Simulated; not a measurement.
# Li3C: one candidate structure, part 3 of 3

Aim: relax Li3C from this start, anti-ScCl3 type (R-3, No. 148), and see where it ends.

DFT PBE, scalar-relativistic, plane waves, PAW.

### 4 Relaxing cell and atoms (candidate A)

File input.yaml:

```yaml
crystal:
  lattice:
    - [2.9071573932, 1.6784481035, 2.9009865664]
    - [-2.9071573932, 1.6784481035, 2.9009865664]
    - [0.0, -3.356896207, 2.9009865664]
  atoms:
    - { symbol: Li, position: [0.1160942986, 0.3839057014, 0.75] }
    - { symbol: Li, position: [0.75, 0.1160942986, 0.3839057014] }
    - { symbol: Li, position: [0.3839057014, 0.75, 0.1160942986] }
    - { symbol: Li, position: [0.8839057014, 0.6160942986, 0.25] }
    - { symbol: Li, position: [0.25, 0.8839057014, 0.6160942986] }
    - { symbol: Li, position: [0.6160942986, 0.25, 0.8839057014] }
    - { symbol: C, position: [0.25, 0.25, 0.25] }
    - { symbol: C, position: [0.75, 0.75, 0.75] }
basis:
  ecutwfc: 420
kpoints:
  mp_grid: { grid: [12, 12, 12] }
hamiltonian:
  xc: pbe
scf:
  occupations: { method: gaussian, width: 0.1 }
output:
  forces: true
  stress: true
  eigenvalues: true
relax:
  adjacent_minimum: "off"
  f_tol: 0.01
  max_steps: 80
  cell: { stress_tol: 0.05 }
```

On the command line:

```console
> dft run input.yaml --threads 1 --pin off --max-ram 2560MiB --backend cpu --events-out ev --progress --plain --runs-dir out
```

The program printed:

```text
Warning: RAYON_NUM_THREADS=1 ignored (pool sized by the plan → 1); use --threads N
Engine: dft, x86_64-unknown-linux-gnu
Pseudopotentials: kind: paw
Pseudopotential: Li, paw, valence charge 3, recommended cutoff 420 eV (normal), Li.paw
Pseudopotential: C, paw, valence charge 4, recommended cutoff 420 eV (normal), C.paw
Functional definition: PBE
  parameter kappa = 0.804
  parameter beta = 0.06672455060314922
  exchange = pbe_x(kappa = kappa, mu = beta*pi^2/3)
  correlation = pbe_c(beta = beta)
Crystal: 8 atoms, lattice volume = 84.932 Å³
Basis set: ecut = 420 eV, 1695 PW (Γ), exchange–correlation on 60×60×60 points (8 copies of the dense FFT grid, shifted against one another)
Bands: 21, of which v1, the nominal top of the filled ones, is band 13 counted from 1 (12 counted from 0)
Symmetry: 12 space group operations
Space group: R-3c (ITA 167), of the structure as read, at distance tolerance 4.4e-5 Å
k-points: 189 of 1728
Non-local potential: Li, projectors of the file, l = 0: 3, l = 1: 2, l = 2: 1
Non-local potential: C, projectors of the file, l = 0: 2, l = 1: 2, l = 2: 1
PAW form: soft (Blöchl's): semilocal exchange-correlation on the pseudo side does not see the compensation charge
PAW one-centre angular grid: Li, 110 points (default); XC on 64 Gauss nodes
PAW one-centre angular grid: C, 110 points (default); XC on 64 Gauss nodes
Initial density: superposition of atomic densities (neutral atoms: chi_scale 0, normalization atom), corrected by the library's trained network
Initial wavefunctions: pseudopotential atomic-orbital guess
Functional: x = pbe(κ = 0.804, μ = 0.2195149727645171), c = pbe(β = 0.06672455060314922)
SCF iter   1: F=—  HF=-1725.648843 eV  |F-HF|=—  |Δ(HF+E_count)|=         —  Δρ=1.77e-3  dr2=4.74e-3  ethr=1.77e-3  ⟨swp⟩=5.8  Hψ=18008  notcnv=0  defer=140
preconditioner: auto → Kerker (q_TF=auto, 2.240 Å⁻¹)  [metal: Δε(μ)=0.002 eV  Ē_g=8.132 eV  σ=0.100 eV  W_gap=0.01  n_scr=20 (ndim 8)  ℏωp=15.1 eV  f_vac=0.000  D(μ)=5.58/eV (n_scr^D=62)]
SCF iter   2: F=—  HF=-1725.648264 eV  |F-HF|=—  |Δ(HF+E_count)|=   5.79e-4  Δρ=1.09e-3  dr2=1.90e-3  ethr=1.82e-5  ⟨swp⟩=1.0  Hψ=5487  notcnv=0  defer=221
SCF iter   3: F=—  HF=-1725.648064 eV  |F-HF|=—  |Δ(HF+E_count)|=   2.00e-4  Δρ=2.20e-4  dr2=4.40e-5  ethr=7.29e-6  ⟨swp⟩=2.1  Hψ=4416  notcnv=0  defer=221
SCF iter   4: F=—  HF=-1725.647937 eV  |F-HF|=—  |Δ(HF+E_count)|=   1.26e-4  Δρ=6.25e-5  dr2=4.19e-6  ethr=1.69e-7  ⟨swp⟩=2.1  Hψ=4575  notcnv=0  defer=221
SCF iter   5: F=—  HF=-1725.647937 eV  |F-HF|=—  |Δ(HF+E_count)|=   1.88e-7  Δρ=2.19e-5  dr2=3.30e-7  ethr=1.61e-8  ⟨swp⟩=2.2  Hψ=4737  notcnv=0  defer=221
SCF iter   6: F=-1725.647937 eV  HF=-1725.647937 eV  |F-HF|=2.42e-9  |Δ(HF+E_count)|=   1.41e-7  Δρ=3.63e-6  dr2=1.31e-8  ethr=3.85e-10  ⟨swp⟩=7.4  Hψ=14468  notcnv=0
SCF 1 converged in 6 iterations: F = -1725.647937 eV  dr2 = 1.31e-8
relax step   1: F+E_penalty+E_count = -1725.64793729 eV  Δ(F+E_penalty+E_count) = +0.000e0 eV  max|allowed force component| = 1.417e-2 eV/Å  Δτ_max = 0.0000 Å  P = +0.237 GPa  Ω = 84.932 Å³  (6 SCF iters, dr2 threshold 1.00e-7 eV, accepted)
Crystal: 8 atoms, lattice volume = 85.142 Å³
Initial density: handed on by an earlier stage of this run
Initial wavefunctions: those handed on with the density
iter 1 solved again at ethr=1.35e-6 eV; its pass at ethr=3.10e-3 eV (dr2=3.51e-4 eV) is discarded
SCF iter   1: F=—  HF=-1725.649997 eV  |F-HF|=—  |Δ(HF+E_count)|=         —  Δρ=8.08e-4  dr2=2.89e-4  ethr=1.35e-6  ⟨swp⟩=2.0  Hψ=21009  notcnv=0
preconditioner: auto → Kerker (q_TF=auto, 2.239 Å⁻¹)  [metal: Δε(μ)=0.002 eV  Ē_g=8.135 eV  σ=0.100 eV  W_gap=0.01  n_scr=20 (ndim 8)  ℏωp=15.1 eV  f_vac=0.000  D(μ)=5.79/eV (n_scr^D=62)]
SCF iter   2: F=—  HF=-1725.649846 eV  |F-HF|=—  |Δ(HF+E_count)|=   1.50e-4  Δρ=4.07e-4  dr2=7.82e-5  ethr=1.11e-6  ⟨swp⟩=1.0  Hψ=3969  notcnv=0
SCF iter   3: F=—  HF=-1725.649844 eV  |F-HF|=—  |Δ(HF+E_count)|=   2.77e-6  Δρ=3.54e-5  dr2=4.47e-7  ethr=3.01e-7  ⟨swp⟩=1.2  Hψ=4289  notcnv=0
iter 4 did not close the SCF: its close was put off for the readings that it lacked (scf_convergence_deferred on its scf_iter line)
SCF iter   4: F=-1725.649844 eV  HF=-1725.649844 eV  |F-HF|=1.00e-8  |Δ(HF+E_count)|=   2.94e-7  Δρ=4.19e-6  dr2=1.48e-8  ethr=1.72e-9  ⟨swp⟩=2.0  Hψ=5203  notcnv=0
iter 5 did not close the SCF: its close was put off for the readings that it lacked (scf_convergence_deferred on its scf_iter line)
SCF iter   5: F=-1725.649844 eV  HF=-1725.649844 eV  |F-HF|=9.23e-10  |Δ(HF+E_count)|=   1.28e-8  Δρ=1.25e-6  dr2=9.35e-10  ethr=5.68e-11  ⟨swp⟩=2.0  Hψ=4950  notcnv=0
SCF iter   6: F=-1725.649844 eV  HF=-1725.649844 eV  |F-HF|=1.02e-11  |Δ(HF+E_count)|=   1.04e-9  Δρ=1.80e-7  dr2=3.53e-11  ethr=3.60e-12  ⟨swp⟩=1.0  Hψ=9679  notcnv=0
SCF 2 converged in 6 iterations: F = -1725.649844 eV  dr2 = 3.53e-11
relax step   2: F+E_penalty+E_count = -1725.64984393 eV  Δ(F+E_penalty+E_count) = -1.907e-3 eV  max|allowed force component| = 6.630e-3 eV/Å  Δτ_max = 0.0072 Å  P = +0.107 GPa  Ω = 85.142 Å³  energy of the carried Pulay correction = -1.463e-4 eV  (6 SCF iters, dr2 threshold 4.39e-7 eV, accepted)
Crystal: 8 atoms, lattice volume = 85.300 Å³
Basis set: ecut = 420 eV, 1677 PW (Γ), exchange–correlation on 60×60×60 points (8 copies of the dense FFT grid, shifted against one another)
iter 1 solved again at ethr=2.55e-6 eV; its pass at ethr=3.10e-3 eV (dr2=6.62e-4 eV) is discarded
SCF iter   1: F=—  HF=-1725.650899 eV  |F-HF|=—  |Δ(HF+E_count)|=         —  Δρ=1.10e-3  dr2=5.49e-4  ethr=2.55e-6  ⟨swp⟩=2.0  Hψ=21013  notcnv=0
preconditioner: auto → Kerker (q_TF=auto, 2.238 Å⁻¹)  [metal: Δε(μ)=0.006 eV  Ē_g=8.127 eV  σ=0.100 eV  W_gap=0.03  n_scr=20 (ndim 8)  ℏωp=15.0 eV  f_vac=0.000  D(μ)=5.98/eV (n_scr^D=62)]
SCF iter   2: F=—  HF=-1725.650855 eV  |F-HF|=—  |Δ(HF+E_count)|=   4.35e-5  Δρ=5.52e-4  dr2=1.46e-4  ethr=2.11e-6  ⟨swp⟩=1.0  Hψ=3969  notcnv=0
SCF iter   3: F=—  HF=-1725.650846 eV  |F-HF|=—  |Δ(HF+E_count)|=   9.46e-6  Δρ=4.76e-5  dr2=7.67e-7  ethr=5.62e-7  ⟨swp⟩=1.1  Hψ=4089  notcnv=0
SCF iter   4: F=—  HF=-1725.650710 eV  |F-HF|=—  |Δ(HF+E_count)|=   1.36e-4  Δρ=5.87e-6  dr2=2.20e-8  ethr=4.52e-10  ⟨swp⟩=2.2  Hψ=14216  notcnv=0
iter 5 did not close the SCF: its close was put off for the readings that it lacked (scf_convergence_deferred on its scf_iter line)
SCF iter   5: F=-1725.650710 eV  HF=-1725.650710 eV  |F-HF|=1.91e-9  |Δ(HF+E_count)|=   2.86e-8  Δρ=1.65e-6  dr2=1.42e-9  ethr=8.46e-11  ⟨swp⟩=2.1  Hψ=4974  notcnv=0
SCF iter   6: F=-1725.650710 eV  HF=-1725.650710 eV  |F-HF|=5.12e-11  |Δ(HF+E_count)|=   2.04e-9  Δρ=2.77e-7  dr2=5.67e-11  ethr=5.47e-12  ⟨swp⟩=1.0  Hψ=10202  notcnv=0
SCF 3 converged in 6 iterations: F = -1725.650710 eV  dr2 = 5.67e-11
relax step   3: F+E_penalty+E_count = -1725.65071008 eV  Δ(F+E_penalty+E_count) = -8.662e-4 eV  max|allowed force component| = 1.886e-3 eV/Å  Δτ_max = 0.0086 Å  P = -0.015 GPa  Ω = 85.300 Å³  energy of the carried Pulay correction = -2.562e-4 eV  (6 SCF iters, dr2 threshold 1.17e-7 eV, accepted)
Crystal: 8 atoms, lattice volume = 85.259 Å³
iter 1 solved again at ethr=1.42e-8 eV; its pass at ethr=3.10e-3 eV (dr2=3.69e-6 eV) is discarded
SCF iter   1: F=—  HF=-1725.650891 eV  |F-HF|=—  |Δ(HF+E_count)|=         —  Δρ=7.98e-5  dr2=2.71e-6  ethr=1.42e-8  ⟨swp⟩=2.0  Hψ=19659  notcnv=0
preconditioner: auto → Kerker (q_TF=auto, 2.238 Å⁻¹)  [metal: Δε(μ)=0.008 eV  Ē_g=8.128 eV  σ=0.100 eV  W_gap=0.05  n_scr=20 (ndim 8)  ℏωp=15.0 eV  f_vac=0.000  D(μ)=5.97/eV (n_scr^D=62)]
SCF iter   2: F=—  HF=-1725.650757 eV  |F-HF|=—  |Δ(HF+E_count)|=   1.34e-4  Δρ=4.02e-5  dr2=7.22e-7  ethr=1.04e-8  ⟨swp⟩=2.9  Hψ=6586  notcnv=0
SCF iter   3: F=—  HF=-1725.650757 eV  |F-HF|=—  |Δ(HF+E_count)|=   4.74e-9  Δρ=3.76e-6  dr2=8.13e-9  ethr=2.78e-9  ⟨swp⟩=1.3  Hψ=4410  notcnv=0
SCF iter   4: F=—  HF=-1725.650757 eV  |F-HF|=—  |Δ(HF+E_count)|=   7.59e-9  Δρ=1.08e-6  dr2=1.18e-9  ethr=3.13e-11  ⟨swp⟩=2.3  Hψ=5377  notcnv=0
SCF iter   5: F=—  HF=-1725.650757 eV  |F-HF|=—  |Δ(HF+E_count)|=  5.96e-10  Δρ=3.27e-7  dr2=8.89e-11  ethr=4.53e-12  ⟨swp⟩=2.5  Hψ=5094  notcnv=0
SCF iter   6: F=-1725.650757 eV  HF=-1725.650757 eV  |F-HF|=0.00e0  |Δ(HF+E_count)|=  5.12e-11  Δρ=5.31e-8  dr2=2.13e-12  ethr=1.00e-12  ⟨swp⟩=3.0  Hψ=9752  notcnv=0
SCF 4 converged in 6 iterations: F = -1725.650757 eV  dr2 = 2.13e-12
relax step   4: F+E_penalty+E_count = -1725.65075696 eV  Δ(F+E_penalty+E_count) = -4.688e-5 eV  max|allowed force component| = 1.322e-3 eV/Å  Δτ_max = 0.0001 Å  P = -0.007 GPa  Ω = 85.259 Å³  energy of the carried Pulay correction = -2.274e-4 eV  (6 SCF iters, accepted)
Initial wavefunctions: pseudopotential atomic-orbital guess (no wavefunctions were taken with the density)
iter 1 solved again at ethr=8.65e-8 eV; its pass at ethr=3.10e-3 eV (dr2=2.25e-5 eV) is discarded
SCF iter   1: F=—  HF=-1725.651284 eV  |F-HF|=—  |Δ(HF+E_count)|=         —  Δρ=7.11e-5  dr2=1.97e-7  ethr=8.65e-8  ⟨swp⟩=2.9  Hψ=26866  notcnv=0
SCF iter   2: F=—  HF=-1725.651171 eV  |F-HF|=—  |Δ(HF+E_count)|=   1.13e-4  Δρ=3.65e-5  dr2=5.06e-8  ethr=7.58e-10  ⟨swp⟩=2.0  Hψ=6574  notcnv=0
SCF iter   3: F=—  HF=-1725.651179 eV  |F-HF|=—  |Δ(HF+E_count)|=   7.53e-6  Δρ=1.93e-6  dr2=6.62e-10  ethr=1.95e-10  ⟨swp⟩=2.0  Hψ=5347  notcnv=0
SCF iter   4: F=—  HF=-1725.651179 eV  |F-HF|=—  |Δ(HF+E_count)|=   9.06e-9  Δρ=5.72e-7  dr2=8.39e-11  ethr=2.55e-12  ⟨swp⟩=2.0  Hψ=5334  notcnv=0
iter 5 did not close the SCF: its close was put off for the readings that it lacked (scf_convergence_deferred on its scf_iter line)
SCF iter   5: F=-1725.651179 eV  HF=-1725.651179 eV  |F-HF|=2.05e-12  |Δ(HF+E_count)|=  9.88e-10  Δρ=6.16e-8  dr2=2.86e-12  ethr=1.00e-12  ⟨swp⟩=2.1  Hψ=5339  notcnv=0
SCF iter   6: F=-1725.651179 eV  HF=-1725.651179 eV  |F-HF|=2.27e-13  |Δ(HF+E_count)|=  2.73e-12  Δρ=1.36e-8  dr2=1.36e-13  ethr=1.00e-12  ⟨swp⟩=2.0  Hψ=10935  notcnv=0
SCF 5 converged in 6 iterations: F = -1725.651179 eV  dr2 = 1.36e-13
relax step   5: F+E_penalty+E_count = -1725.65117860 eV  Δ(F+E_penalty+E_count) = -4.216e-4 eV  max|allowed force component| = 1.252e-3 eV/Å  Δτ_max = 0.0000 Å  P = -0.000 GPa  Ω = 85.259 Å³  stress off target by 3.81e-2 GPa  SCF on the basis re-selected at this cell (its energy is not comparable with the rows above)  (6 SCF iters)
basis re-selected at this cell: Δ(F+E_penalty+E_count) = -4.216e-4 eV, ΔP = +0.007 GPa vs the last step (what re-selecting the basis moved, of the pressure what is left beyond the Pulay correction that the steps carried, after the strain that the cell walked since its last selection, with what the two solves' SCF thresholds leave and, on support functions, any second-order correction that the steps lacked; it is no measure of the basis error at this ecutwfc). This SCF's stress stands 3.81e-2 GPa from its target on what of the cell is left free (relax.cell.stress_tol is 5.00e-2 GPa) and its largest allowed force component is 1.25e-3 eV/Å (relax.f_tol is 1.00e-2 eV/Å): within both
SCF converged after 6 iterations
Free energy (F): -1725.651179 eV
Harris-Foulkes:  -1725.651179 eV  (|F-HF|=2.27e-13)
Internal energy: -1725.621330 eV  (E = F + TS)
E sigma→0 (E₀):  -1725.636255 eV
Entropy (-TS):   -0.029848 eV (-3.731 meV/atom)
Fermi energy:    3.260740 eV
--- Per-component energies (eV) ---
  E_band       = -501.973978
  E_kinetic    = 300.425258
  E_local      = -854.304992  (includes V_loc(G=0)·N_el)
  E_nonlocal   = -144.567878
  E_hartree    = 241.280279
  E_xc         = -158.478949
  E_vxc        = -199.407128  (∫ρ·V_xc dr)
  E_paw        = -322.717612  (= ΣΔE_a)
  E_vpaw       = -86.679940  (= ΣTr[D̂ρ^β])
  E_aug_tail   = 0.000145  (compensation charges beyond the density's cutoff)
  E_ewald      = -787.257582
  E_smearing   = -0.029848  (= −TS)
  E_closure    = 0.000000  (closes the sum)
  Σ components = -1725.651179   (vs F -1725.651179, Δ=0.00e0)
--- Forces (eV/Å), atoms counted from 1 ---
  atom   1  Li     0.00125235    -0.00000000     0.00000000
  atom   2  Li    -0.00062617     0.00108457    -0.00000000
  atom   3  Li    -0.00062617    -0.00108457     0.00000000
  atom   4  Li    -0.00125235     0.00000000    -0.00000000
  atom   5  Li     0.00062617    -0.00108457     0.00000000
  atom   6  Li     0.00062617     0.00108457    -0.00000000
  atom   7  C      0.00000000    -0.00000000     0.00000000
  atom   8  C     -0.00000000     0.00000000    -0.00000000
  max |Σ_I F_I| component: 1.16e-17 eV/Å
--- Stress (GPa, compression-positive) ---
        0.018493      -0.000000      -0.000000
       -0.000000       0.018493       0.000000
       -0.000000       0.000000      -0.038058
  P = ⅓ Tr σ = -0.0004 GPa (-0.004 kbar)
--- Band table (eV; the first three rows and the last of 189) ---
  k-point 0: bands = ["-41.9103", "-41.8126", "-41.8126", "-41.7636", "-41.7636", "-41.6976", "-5.7086", "-4.5760", "1.3585", "1.3585", "1.8370", "3.5275", "3.5275", "3.6544", "5.8902", "6.3647", "6.3647", "8.9489", "10.3802", "10.3802", "11.1549"]
  k-point 1: bands = ["-41.9086", "-41.8143", "-41.8116", "-41.7644", "-41.7626", "-41.6988", "-5.6923", "-4.5991", "1.3795", "1.3859", "1.8255", "3.4464", "3.4958", "3.6049", "6.0391", "6.3324", "6.4463", "8.8946", "10.2897", "10.4185", "11.0313"]
  k-point 2: bands = ["-41.9038", "-41.8192", "-41.8088", "-41.7665", "-41.7597", "-41.7024", "-5.6442", "-4.6658", "1.4392", "1.4535", "1.8183", "3.1891", "3.3999", "3.5448", "6.2087", "6.4495", "6.6545", "8.7602", "10.0099", "10.5277", "10.9140"]
  k-point 188: bands = ["-41.7948", "-41.7948", "-41.7948", "-41.7948", "-41.7909", "-41.7909", "-5.0633", "-5.0633", "1.5011", "1.5011", "1.8448", "1.8448", "1.8448", "1.8448", "8.1475", "8.1475", "9.9999", "9.9999", "9.9999", "9.9999", "12.1336"]
--- Relaxed structure (4 steps of the walk, 4 accepted, 1 SCFs on fresh bases) ---
  F+E_penalty+E_count = -1725.65117860 eV   max|allowed force component| = 1.252e-3 eV/Å   (the final SCF, on the basis selected at the relaxed cell)
  cell:  # Å, volume = 85.2588 Å³
    - [2.932720056493306, 1.6932067140742246, 2.8615896742057054]
    - [-2.932720056493306, 1.6932067140742246, 2.8615896742057054]
    - [-1.0279546847635514e-18, -3.3864134281484493, 2.8615896742057054]
  atoms:
    - { symbol: Li, position: [0.11336913363097761, 0.3866308663690223, 0.7499999999999998] }
    - { symbol: Li, position: [0.75, 0.1133691336309775, 0.3866308663690223] }
    - { symbol: Li, position: [0.3866308663690222, 0.75, 0.11336913363097767] }
    - { symbol: Li, position: [0.8866308663690223, 0.6133691336309774, 0.25] }
    - { symbol: Li, position: [0.24999999999999983, 0.8866308663690223, 0.6133691336309776] }
    - { symbol: Li, position: [0.6133691336309777, 0.2499999999999999, 0.8866308663690223] }
    - { symbol: C, position: [0.24999999999999997, 0.24999999999999997, 0.24999999999999997] }
    - { symbol: C, position: [0.7499999999999998, 0.7499999999999998, 0.7499999999999998] }
```

Run time: 42 s. Hardware: 1 thread of Intel Xeon 6975P-C (Granite Rapids), shared host; peak memory 0.58 GiB.

The steps of the relaxation:

```
step  energy from step 1 (eV/cell)  largest force component (eV/Å)  pressure (GPa)  volume (Å³)
   1                        0.0000                          0.0142            0.24        84.93
   2                       -0.0019                          0.0066            0.11        85.14
   3                       -0.0028                          0.0019           -0.01        85.30
   4                       -0.0028                          0.0013           -0.01        85.26
   5                       -0.0032                          0.0013            0.00        85.26
```

Step 1 is the start. Step 5 repeats the geometry before it on a plane-wave basis chosen anew for that cell, so its energy need not be comparable with the rows above.

Lengths and angles in the start's conventional setting:

|  | before | after | change |
| --- | --- | --- | --- |
| a (Å) | 5.814 | 5.865 | +0.9 % |
| b (Å) | 5.814 | 5.865 | +0.9 % |
| c (Å) | 8.703 | 8.585 | -1.4 % |
| volume (Å³/atom) | 10.62 | 10.66 | +0.4 % |
| shortest distance (Å) | 2.129 | 2.131 | +0.1 % |
| space group (0.01 Å) | R-3c | R-3c | same |

The run keeps the 12 symmetry operations of the start, so it could not have lowered the symmetry.

### 5 Changed: xc r2scan

File input.yaml:

```yaml
crystal:
  lattice:
    - [2.9327200565, 1.6932067141, 2.8615896742]
    - [-2.9327200565, 1.6932067141, 2.8615896742]
    - [0.0, -3.3864134281, 2.8615896742]
  atoms:
    - { symbol: Li, position: [0.1133691336, 0.3866308664, 0.75] }
    - { symbol: Li, position: [0.75, 0.1133691336, 0.3866308664] }
    - { symbol: Li, position: [0.3866308664, 0.75, 0.1133691336] }
    - { symbol: Li, position: [0.8866308664, 0.6133691336, 0.25] }
    - { symbol: Li, position: [0.25, 0.8866308664, 0.6133691336] }
    - { symbol: Li, position: [0.6133691336, 0.25, 0.8866308664] }
    - { symbol: C, position: [0.25, 0.25, 0.25] }
    - { symbol: C, position: [0.75, 0.75, 0.75] }
basis:
  ecutwfc: 420
kpoints:
  mp_grid: { grid: [12, 12, 12] }
hamiltonian:
  xc: r2scan
scf:
  occupations: { method: gaussian, width: 0.1 }
output:
  forces: true
  eigenvalues: true
  stress: true
```

On the command line:

```console
> dft run input.yaml --threads 1 --pin off --max-ram 2560MiB --backend cpu --events-out ev --progress --plain --runs-dir out
```

The program printed (excerpt; [...] marks lines left out):

```text
Warning: basis.ecutwfc = 420 eV is below the records' recommended 500 eV, and the density's cutoff is lower with it unless basis.ecutrho_ratio is high enough to keep the records' density cutoff: compare with a run at a higher cutoff
Warning: RAYON_NUM_THREADS=1 ignored (pool sized by the plan → 1); use --threads N
[...]
[... 1 set-up line as earlier in the session ...]
Pseudopotential: Li, paw, valence charge 3, recommended cutoff 500 eV (meta_gga), Li.paw
Pseudopotential: C, paw, valence charge 4, recommended cutoff 500 eV (meta_gga), C.paw
Functional definition: r2SCAN
[...]
  atom   7  C      0.00000000     0.00000000     0.00000000
  atom   8  C     -0.00000000     0.00000000    -0.00000000
[...]
--- Stress (GPa, compression-positive) ---
       -0.477000      -0.000000       0.000000
       -0.000000      -0.477000      -0.000000
        0.000000      -0.000000      -0.519755
  P = ⅓ Tr σ = -0.4913 GPa (-4.913 kbar)
--- Band table (eV; the first three rows and the last of 189) ---
  k-point 0: bands = ["-43.5090", "-43.4127", "-43.4127", "-43.3676", "-43.3676", "-43.3036", "-6.4570", "-5.2574", "1.2044", "1.2044", "1.6946", "3.5206", "3.5206", "3.6287", "6.2096", "6.7818", "6.7818", "9.6243", "10.9052", "10.9052", "11.8790"]
[...]
```

It took 13 s on 1 thread of Intel Xeon 6975P-C (Granite Rapids), shared host; peak memory 0.66 GiB.

| run | ending | energy change | pressure (GPa) | gap (eV) | force (eV/Å) | cycles | time |
| --- | --- | --- | --- | --- | --- | --- | --- |
| step 4 | converged | - | 0.0 | 0.00 | 0.00 | - | 42 s |
| variant | converged | not comparable | -0.5 | 0.00 | 0.02 | 7 | 13 s |

Total energies don't compare across a change of functional; the pressure goes from 0.0 to -0.5 GPa. The cutoff is under what these potentials recommend, as the log warns, so basis error is mixed in.

### 6 What came out

This closing draws on all 3 parts. Changes of volume or cell count from the first structure of part 1.

Formation energies count from the elements, computed with the same settings in runs not shown here.

Rows marked E are candidates relaxed earlier by the same steps.

| candidate | start | space group at the end | atoms | volume (Å³/atom) | energy above the lowest (meV/atom) | gap on the mesh (eV) | formation energy (eV/atom) |
| --- | --- | --- | --- | --- | --- | --- | --- |
| E1 | A15 type (Pm-3n, No. 223) | Pm-3n | 8 | 9.50 | 0.0 | 0.00 | +0.521 |
| A | anti-ScCl3 type (R-3, No. 148) | R-3c | 8 | 10.66 | 24.9 | 0.00 | +0.546 |

**Reading.** The lowest is E1, in Pm-3n; A follows 25 meV/atom higher. Other structures, not tried here, may lie lower. Candidate A ended in another space group than at the start: R-3 to R-3c. The lowest formation energy here, +0.52 eV/atom, is positive, so the elements lie lower than the structures tried; another structure of the compound can lie lower.
